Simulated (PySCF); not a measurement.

Wanted: the interaction energy and NMR shifts for `N#CC(C#N)=C(C#N)C#N` with `C#C`.

Computed with PySCF 2.14.0; each step states its level. No surroundings beyond the atoms listed, unless a continuum is named. Atoms count from 0, parts from 1.

## Step 1: The system as given

14 atoms, charge 0, multiplicity 1; geometry: GFN2-xTB parts, rigid stack. Parts: 1 = atoms 0–9, `N#CC(C#N)=C(C#N)C#N`, charge 0; 2 = atoms 10–13, `C#C`, charge 0.

## Step 2: Counterpoise and decomposition: parallel, height 3.2, slip 0 Å, twist 0°

Job settings and geometry (Å):

```
{"job": {"kind": "inter", "xc": "wB97M-D3(BJ)", "basis": "def2-SVP"}, "charge": 0, "multiplicity": 1, "parts": [{"atoms": "0-9", "charge": 0, "multiplicity": 1}, {"atoms": "10-13", "charge": 0, "multiplicity": 1}]}
N     -2.045046     2.167398     0.003517
C     -1.429576     1.202906     0.001483
C     -0.680236     0.000522    -0.000607
C     -1.429871    -1.201762    -0.001357
N     -2.045410    -2.166235    -0.003162
C      0.682306     0.000006     0.000051
C      1.431477     1.202631    -0.002153
N      2.044805     2.168519    -0.002777
C      1.429395    -1.203877     0.001641
N      2.042156    -2.170107     0.003364
C     -0.596876     0.000138     3.200037
C      0.596876    -0.000138     3.199963
H     -1.646574     0.000121     3.199952
H      1.646603     0.000221     3.199979
```

Method: wB97M-D3(BJ)/def2-SVP interaction energy, counterpoise and uncorrected, gas phase.

The run is started by

```
$ OMP_NUM_THREADS=1 python cluster_run.py task.json out
```

The driver reads the jobs from task.json and runs them one after another.

The program printed:

```text
part 1, own basis, geometry of the cluster
coarse grid: 51560 points
cycle   1  E = -446.9515074633  dE =  2.282e+00  |g| = 1.163e+00  |ddm| = 4.938e+00
cycle   2  E = -446.2449735179  dE =  7.065e-01  |g| = 2.197e+00  |ddm| = 3.241e+00
cycle   3  E = -447.3110594778  dE = -1.066e+00  |g| = 8.918e-02  |ddm| = 2.003e+00
cycle   4  E = -447.3135321439  dE = -2.473e-03  |g| = 2.450e-02  |ddm| = 2.179e-01
cycle   5  E = -447.3137216788  dE = -1.895e-04  |g| = 5.738e-03  |ddm| = 6.171e-02
cycle   6  E = -447.3137372455  dE = -1.557e-05  |g| = 2.328e-03  |ddm| = 1.939e-02
cycle   7  E = -447.3137391782  dE = -1.933e-06  |g| = 3.200e-04  |ddm| = 5.663e-03
final grid: 111216 points
cycle   8  E = -447.3137689423  dE = -1.346e-07  |g| = 1.803e-04  |ddm| = 2.212e-03
cycle   9  E = -447.3137689547  dE = -1.235e-08  |g| = 1.938e-04  |ddm| = 5.039e-04
cycle  10  E = -447.3137689634  dE = -8.678e-09  |g| = 6.450e-05  |ddm| = 1.962e-04
cycle  11  E = -447.3137689656  dE = -2.242e-09  |g| = 2.893e-05  |ddm| = 1.420e-04
cycle  12  E = -447.3137689659  dE = -2.617e-10  |g| = 1.117e-05  |ddm| = 4.693e-05
converged SCF energy = -447.3137689659

part 2, own basis, geometry of the cluster
coarse grid: 15304 points
cycle   1  E = -77.2747745632  dE =  1.378e-01  |g| = 2.134e-01  |ddm| = 2.277e+00
cycle   2  E = -77.2863163992  dE = -1.154e-02  |g| = 8.576e-02  |ddm| = 4.494e-01
cycle   3  E = -77.2882161302  dE = -1.900e-03  |g| = 1.290e-02  |ddm| = 9.848e-02
cycle   4  E = -77.2882776865  dE = -6.156e-05  |g| = 1.758e-03  |ddm| = 5.096e-02
cycle   5  E = -77.2882790542  dE = -1.368e-06  |g| = 1.854e-04  |ddm| = 6.723e-03
final grid: 33160 points
cycle   6  E = -77.2883064123  dE = -2.059e-08  |g| = 5.077e-05  |ddm| = 3.754e-04
cycle   7  E = -77.2883064136  dE = -1.323e-09  |g| = 2.768e-05  |ddm| = 9.701e-05
cycle   8  E = -77.2883064138  dE = -1.486e-10  |g| = 2.028e-05  |ddm| = 3.626e-05
converged SCF energy = -77.2883064138

part 1, own basis, relaxed alone
coarse grid: 51560 points
cycle   1  E = -446.9515495570  dE =  2.282e+00  |g| = 1.163e+00  |ddm| = 4.938e+00
cycle   2  E = -446.2450745493  dE =  7.065e-01  |g| = 2.197e+00  |ddm| = 3.241e+00
cycle   3  E = -447.3110858328  dE = -1.066e+00  |g| = 8.918e-02  |ddm| = 2.003e+00
cycle   4  E = -447.3135586025  dE = -2.473e-03  |g| = 2.450e-02  |ddm| = 2.179e-01
cycle   5  E = -447.3137481631  dE = -1.896e-04  |g| = 5.739e-03  |ddm| = 6.171e-02
cycle   6  E = -447.3137637317  dE = -1.557e-05  |g| = 2.328e-03  |ddm| = 1.939e-02
cycle   7  E = -447.3137656647  dE = -1.933e-06  |g| = 3.201e-04  |ddm| = 5.664e-03
final grid: 111216 points
cycle   8  E = -447.3137632419  dE = -1.295e-07  |g| = 1.688e-04  |ddm| = 1.876e-03
cycle   9  E = -447.3137632550  dE = -1.317e-08  |g| = 1.649e-04  |ddm| = 4.811e-04
cycle  10  E = -447.3137632614  dE = -6.419e-09  |g| = 6.459e-05  |ddm| = 1.774e-04
cycle  11  E = -447.3137632635  dE = -2.069e-09  |g| = 2.674e-05  |ddm| = 1.244e-04
cycle  12  E = -447.3137632638  dE = -2.418e-10  |g| = 1.281e-05  |ddm| = 5.041e-05
converged SCF energy = -447.3137632638

part 2, own basis, relaxed alone
coarse grid: 15304 points
cycle   1  E = -77.2747848413  dE =  1.378e-01  |g| = 2.135e-01  |ddm| = 2.277e+00
cycle   2  E = -77.2863277668  dE = -1.154e-02  |g| = 8.577e-02  |ddm| = 4.492e-01
cycle   3  E = -77.2882279470  dE = -1.900e-03  |g| = 1.290e-02  |ddm| = 9.848e-02
cycle   4  E = -77.2882895015  dE = -6.155e-05  |g| = 1.758e-03  |ddm| = 5.095e-02
cycle   5  E = -77.2882908693  dE = -1.368e-06  |g| = 1.854e-04  |ddm| = 6.723e-03
final grid: 33160 points
cycle   6  E = -77.2883054878  dE = -2.103e-08  |g| = 5.330e-05  |ddm| = 4.197e-04
cycle   7  E = -77.2883054891  dE = -1.372e-09  |g| = 2.913e-05  |ddm| = 1.035e-04
cycle   8  E = -77.2883054893  dE = -1.726e-10  |g| = 2.003e-05  |ddm| = 3.739e-05
converged SCF energy = -77.2883054893

cluster
final grid: 144376 points
cycle   1  E = -524.6032107688  dE = -2.251e-03  |g| = 1.903e-02  |ddm| = 5.295e-01
cycle   2  E = -524.6032673463  dE = -5.658e-05  |g| = 2.120e-02  |ddm| = 1.167e-01
cycle   3  E = -524.6033608054  dE = -9.346e-05  |g| = 6.714e-03  |ddm| = 2.515e-02
cycle   4  E = -524.6033727178  dE = -1.191e-05  |g| = 1.253e-03  |ddm| = 2.065e-02
cycle   5  E = -524.6033733197  dE = -6.019e-07  |g| = 3.029e-04  |ddm| = 6.134e-03
cycle   6  E = -524.6033733551  dE = -3.541e-08  |g| = 6.493e-05  |ddm| = 1.173e-03
cycle   7  E = -524.6033733575  dE = -2.343e-09  |g| = 1.902e-05  |ddm| = 2.971e-04
cycle   8  E = -524.6033733576  dE = -1.783e-10  |g| = 8.203e-06  |ddm| = 6.389e-05
converged SCF energy = -524.6033733576

part 1 in the basis of the cluster
final grid: 144376 points
cycle   1  E = -447.3141706176  dE = -4.021e-04  |g| = 3.541e-03  |ddm| = 1.782e-01
cycle   2  E = -447.3141785866  dE = -7.969e-06  |g| = 7.798e-04  |ddm| = 1.660e-02
cycle   3  E = -447.3141787789  dE = -1.923e-07  |g| = 9.827e-04  |ddm| = 3.014e-03
cycle   4  E = -447.3141789872  dE = -2.083e-07  |g| = 9.273e-05  |ddm| = 8.730e-04
cycle   5  E = -447.3141789916  dE = -4.398e-09  |g| = 2.821e-05  |ddm| = 4.427e-04
cycle   6  E = -447.3141789920  dE = -3.899e-10  |g| = 9.703e-06  |ddm| = 1.172e-04
converged SCF energy = -447.3141789920

part 2 in the basis of the cluster
final grid: 144376 points
cycle   1  E = -77.2891521603  dE = -8.461e-04  |g| = 7.137e-03  |ddm| = 2.133e-01
cycle   2  E = -77.2892040031  dE = -5.184e-05  |g| = 1.859e-03  |ddm| = 3.418e-02
cycle   3  E = -77.2892083585  dE = -4.355e-06  |g| = 5.557e-04  |ddm| = 1.100e-02
cycle   4  E = -77.2892084854  dE = -1.269e-07  |g| = 1.094e-04  |ddm| = 1.404e-03
cycle   5  E = -77.2892084928  dE = -7.385e-09  |g| = 6.625e-05  |ddm| = 6.097e-04
cycle   6  E = -77.2892084939  dE = -1.117e-09  |g| = 1.328e-05  |ddm| = 6.854e-05
cycle   7  E = -77.2892084940  dE = -6.540e-11  |g| = 1.272e-06  |ddm| = 2.473e-05
converged SCF energy = -77.2892084940

Interaction energy (kcal/mol)
  counterpoise       -2.887
  uncorrected        -3.711
  dispersion part    -2.896
  deformation        -0.004
  binding            -2.892

Decomposition of the uncorrected value (kcal/mol)
  electrostatic      -3.009
  Pauli               3.709
  orbital            -1.514
  dispersion         -2.896

Charge of each part in the cluster: -0.005 0.005
```

It took 80 s on 1 thread of Arm Neoverse V1, shared host; peak memory 0.66 GiB.

Contacts at this geometry (a selection, picked against the atoms' radii; other short pairs can be missing):

```csv
atoms,distance (Å),kind (by distance and angle),angle (°)
C5···C11,3.20,inside the van der Waals sum,–
```

The decomposition goes in steps from the parts' own densities: electrostatics between them unchanged, then the rise on making their orbitals orthogonal (called Pauli here; it holds the exchange-correlation between the parts too, so it can be small or negative at long range), then orbital relaxation, then the dispersion term. Charges of the parts share the cluster's density out in proportion to the parts' own densities.

The SCF energies in the log hold no dispersion term; the tabulated energies do.

The parts:

```
part               SMILES  deformation (kcal/mol)  HOMO alone (eV)  charge in the cluster (e)
   1  N#CC(C#N)=C(C#N)C#N                    0.00           -11.62                     -0.005
   2                  C#C                    0.00           -10.76                      0.005
```

## Step 3: NMR shieldings: PBE0/pcSseg-1

The job, as its differences from that of step 2:

```diff
@@ -1,2 +1,2 @@
-{"job": {"kind": "inter", "xc": "wB97M-D3(BJ)", "basis": "def2-SVP"}, "charge": 0, "multiplicity": 1, "parts": [{"atoms": "0-9", "charge": 0, "multiplicity": 1}, {"atoms": "10-13", "charge": 0, "multiplicity": 1}]}
+{"job": {"kind": "nmr", "xc": "PBE0", "basis": "pcSseg-1", "pop": false}, "charge": 0, "multiplicity": 1, "parts": [{"atoms": "0-9", "charge": 0, "multiplicity": 1}, {"atoms": "10-13", "charge": 0, "multiplicity": 1}]}
 N     -2.045046     2.167398     0.003517
```

Level: GIAO PBE0/pcSseg-1 NMR shielding, non-relativistic, gas phase.

The program printed:

```text
coarse grid: 14176 points
cycle   1  E = -523.8739563566  dE =  2.163e+00  |g| = 9.325e-01  |ddm| = 4.214e+00
cycle   2  E = -522.5319799752  dE =  1.342e+00  |g| = 2.606e+00  |ddm| = 3.657e+00
cycle   3  E = -524.0878740614  dE = -1.556e+00  |g| = 1.326e-01  |ddm| = 2.808e+00
cycle   4  E = -524.0913990718  dE = -3.525e-03  |g| = 6.545e-02  |ddm| = 1.583e-01
cycle   5  E = -524.0924245095  dE = -1.025e-03  |g| = 4.387e-03  |ddm| = 6.917e-02
cycle   6  E = -524.0924283412  dE = -3.832e-06  |g| = 2.214e-03  |ddm| = 6.807e-03
final grid: 144376 points
cycle   7  E = -524.1622200710  dE = -3.931e-05  |g| = 4.295e-03  |ddm| = 4.260e-02
cycle   8  E = -524.1622213441  dE = -1.273e-06  |g| = 3.826e-03  |ddm| = 8.266e-03
cycle   9  E = -524.1622239696  dE = -2.625e-06  |g| = 2.190e-03  |ddm| = 4.020e-03
cycle  10  E = -524.1622249543  dE = -9.847e-07  |g| = 4.077e-04  |ddm| = 1.896e-03
cycle  11  E = -524.1622249848  dE = -3.054e-08  |g| = 1.869e-04  |ddm| = 4.356e-04
cycle  12  E = -524.1622249924  dE = -7.614e-09  |g| = 6.636e-05  |ddm| = 1.698e-04
cycle  13  E = -524.1622249934  dE = -1.007e-09  |g| = 1.232e-05  |ddm| = 5.426e-05
cycle  14  E = -524.1622249935  dE = -2.910e-11  |g| = 5.342e-06  |ddm| = 1.331e-05
converged SCF energy = -524.1622249935

GIAO shielding tensors (ppm)
atom      isotropic    diamagn.    paramagn.     s11        s22        s33       span
  0 N      -95.012     339.368    -434.380   -245.638   -234.837    195.440    441.078
  1 C       70.452     259.250    -188.799    -43.915    -36.560    291.830    335.744
  2 C       66.119     253.522    -187.403    -52.453     95.075    155.734    208.187
  3 C       70.444     259.255    -188.811    -43.913    -36.589    291.833    335.746
  4 N      -94.990     339.366    -434.356   -245.586   -234.873    195.488    441.074
  5 C       66.217     253.511    -187.294    -52.302     95.192    155.760    208.063
  6 C       70.476     259.253    -188.776    -43.873    -36.530    291.832    335.705
  7 N      -94.959     339.364    -434.323   -245.525   -234.992    195.641    441.166
  8 C       70.458     259.252    -188.794    -43.892    -36.552    291.819    335.711
  9 N      -94.951     339.365    -434.316   -245.562   -234.932    195.642    441.204
 10 C      106.585     258.262    -151.677     19.297     27.369    273.088    253.791
 11 C      106.584     258.257    -151.673     19.275     27.380    273.098    253.823
 12 H       30.627      31.311      -0.684     24.702     27.161     40.019     15.317
 13 H       30.628      31.306      -0.678     24.704     27.162     40.020     15.316

== part 1 alone, relaxed ==
coarse grid: 10768 points
cycle   1  E = -446.6831935189  dE =  2.013e+00  |g| = 8.978e-01  |ddm| = 3.807e+00
cycle   2  E = -445.2833454738  dE =  1.400e+00  |g| = 2.635e+00  |ddm| = 3.676e+00
cycle   3  E = -446.8846397248  dE = -1.601e+00  |g| = 8.519e-02  |ddm| = 2.800e+00
cycle   4  E = -446.8863241698  dE = -1.684e-03  |g| = 9.959e-03  |ddm| = 1.363e-01
cycle   5  E = -446.8863415963  dE = -1.743e-05  |g| = 4.049e-03  |ddm| = 1.038e-02
cycle   6  E = -446.8863452622  dE = -3.666e-06  |g| = 1.227e-03  |ddm| = 4.208e-03
final grid: 111216 points
cycle   7  E = -446.9417384375  dE = -2.326e-05  |g| = 3.328e-03  |ddm| = 3.223e-02
cycle   8  E = -446.9417391446  dE = -7.071e-07  |g| = 2.959e-03  |ddm| = 6.879e-03
cycle   9  E = -446.9417403799  dE = -1.235e-06  |g| = 1.913e-03  |ddm| = 3.511e-03
cycle  10  E = -446.9417411540  dE = -7.741e-07  |g| = 2.025e-04  |ddm| = 1.521e-03
cycle  11  E = -446.9417411552  dE = -1.264e-09  |g| = 1.803e-04  |ddm| = 2.790e-04
cycle  12  E = -446.9417411625  dE = -7.262e-09  |g| = 1.826e-05  |ddm| = 1.476e-04
cycle  13  E = -446.9417411625  dE = -4.843e-11  |g| = 1.163e-05  |ddm| = 2.357e-05
converged SCF energy = -446.9417411625

GIAO shielding tensors (ppm)
atom      isotropic    diamagn.    paramagn.     s11        s22        s33       span
  0 N      -95.805     337.776    -433.581   -246.924   -237.300    196.808    443.731
  1 C       71.271     257.313    -186.043    -42.498    -36.691    293.000    335.498
  2 C       69.992     249.788    -179.796    -45.445    101.371    154.050    199.495
  3 C       71.258     257.318    -186.060    -42.503    -36.715    292.993    335.495
  4 N      -95.791     337.774    -433.564   -246.921   -237.300    196.849    443.771
  5 C       70.074     249.772    -179.698    -45.324    101.472    154.075    199.399
  6 C       71.289     257.318    -186.029    -42.466    -36.660    292.993    335.459
  7 N      -95.762     337.772    -433.534   -246.869   -237.408    196.992    443.861
  8 C       71.276     257.316    -186.041    -42.476    -36.686    292.988    335.465
  9 N      -95.739     337.773    -433.512   -246.846   -237.387    197.015    443.861

== part 2 alone, relaxed ==
coarse grid: 3416 points
cycle   1  E = -77.1813824484  dE =  1.428e-01  |g| = 3.038e-01  |ddm| = 1.756e+00
cycle   2  E = -77.1887265759  dE = -7.344e-03  |g| = 2.527e-01  |ddm| = 6.465e-01
cycle   3  E = -77.2053034101  dE = -1.658e-02  |g| = 9.747e-03  |ddm| = 2.085e-01
cycle   4  E = -77.2053280753  dE = -2.467e-05  |g| = 1.300e-03  |ddm| = 1.301e-02
cycle   5  E = -77.2053284652  dE = -3.899e-07  |g| = 9.513e-05  |ddm| = 2.040e-03
final grid: 33160 points
cycle   6  E = -77.2188686402  dE = -1.051e-05  |g| = 2.943e-03  |ddm| = 1.496e-02
cycle   7  E = -77.2188693340  dE = -6.938e-07  |g| = 2.544e-03  |ddm| = 5.137e-03
cycle   8  E = -77.2188710239  dE = -1.690e-06  |g| = 2.707e-04  |ddm| = 2.114e-03
cycle   9  E = -77.2188710257  dE = -1.787e-09  |g| = 2.555e-04  |ddm| = 3.068e-04
cycle  10  E = -77.2188710423  dE = -1.657e-08  |g| = 6.099e-06  |ddm| = 1.524e-04
cycle  11  E = -77.2188710423  dE = -7.049e-12  |g| = 2.663e-07  |ddm| = 3.183e-06
converged SCF energy = -77.2188710423

GIAO shielding tensors (ppm)
atom      isotropic    diamagn.    paramagn.     s11        s22        s33       span
  0 C      110.505     257.580    -147.075     25.855     25.856    279.804    253.948
  1 C      110.504     257.581    -147.077     25.855     25.856    279.803    253.949
  2 H       30.685      31.603      -0.918     25.445     25.445     41.165     15.719
  3 H       30.684      31.602      -0.918     25.445     25.445     41.163     15.719
```

It took 60 s on 1 thread of Arm Neoverse V1, shared host; peak memory 1 GiB.

No reference compound was run at this level, so shieldings alone are listed. Atoms listed in one row are averaged.

```
         atoms                       environment  σ (ppm)
        C2, C5              carbon bonded to 3 C     66.2
C1, C3, C6, C8             carbon bonded to C, N     70.5
      C10, C11             carbon bonded to C, H    106.6
      H12, H13  hydrogen on a carbon bonded to C    30.63
N0, N4, N7, N9              nitrogen bonded to C    -95.0
```

What binding changes (parts relaxed alone, same level, their own basis):

```
atom  σ alone (ppm)  σ in the cluster  shift on binding (ppm)
 C10         110.50            106.58                   +3.92
 C11         110.50            106.58                   +3.92
  C2          69.99             66.12                   +3.87
  C5          70.07             66.22                   +3.86
  C1          71.27             70.45                   +0.82
 H12          30.69             30.63                   +0.06
 H13          30.68             30.63                   +0.06
```

[end of part 1 of 4]
